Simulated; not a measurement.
This script makes vertical energies of changing the electron count of CH₃FGeS, SMILES [F][GeH]1[CH2][S]1 with the program through its Python package.

`ip_ch3fges.py`
```python
"""Removing and adding an electron on CH3FGeS at fixed geometry."""

import dft as az
from ase import Atoms


def single_point(molecule, charge=0, unpaired=0):
    calc = molecule.calculation().basis(gaussian="def2-SVPD").functional("r2SCAN")
    if charge:
        calc = calc.charge(charge)
    if unpaired:
        calc = calc.spin("collinear", total=unpaired)
    return calc.run(threads=1).report["free_energy_ev"]

atoms = Atoms(["F", "Ge", "C", "S", "H", "H", "H"], positions=[
    (0.7347, -1.8205, -1.2777),
    (-0.2906, -0.9022, -0.1205),
    (-0.0024, 0.9813, -0.0578),
    (1.163, 0.3489, 1.2265),
    (-1.3292, -1.6316, 0.7493),
    (0.5862, 1.3913, -0.9199),
    (-0.8004, 1.5649, 0.3542),
])
mol = az.Crystal.molecule_from_ase(atoms)

# delta-SCF style differences, no relaxation
parent = single_point(mol, 0, 0)
cation = single_point(mol, 1, 1)
print(f"E(N)   = {parent:.5f} eV")
print(f"E(N-1) = {cation:.5f} eV  (1 unpaired)")
print(f"vertical ionisation energy {cation - parent:.3f} eV")
anion = single_point(mol, -1, 1)
print(f"E(N+1) = {anion:.5f} eV  (1 unpaired)")
print(f"vertical electron affinity {parent - anion:.3f} eV" + ("" if anion < parent else " (unbound in this basis)"))
print(f"fundamental gap IP - EA = {cation + anion - 2 * parent:.3f} eV")
```

What does it cost to change the electron count at this fixed geometry?

At this unrelaxed geometry removing an electron costs 8.94 eV and adding one releases 0.16 eV.

The output:

`python ip_ch3fges.py` gives:
```text
E(N)   = -71140.85050 eV
E(N-1) = -71131.90915 eV  (1 unpaired)
vertical ionisation energy 8.941 eV
E(N+1) = -71141.01472 eV  (1 unpaired)
vertical electron affinity 0.164 eV
fundamental gap IP - EA = 8.777 eV
```

Total energies depend on the basis set; only differences at equal settings carry meaning. The geometry is a force-field or estimated start, not a minimum of this method, and the basis set is short of its limit. All parts are taken at fixed geometry, without zero-point energy. At an unrelaxed start these energies can be a whole eV from those at the minimum, and a small affinity can change sign. Finished in 42 s on 1 thread of Intel(R) Xeon(R) Processor @ 2.30GHz, on a shared host, peak memory 0.4 GiB.
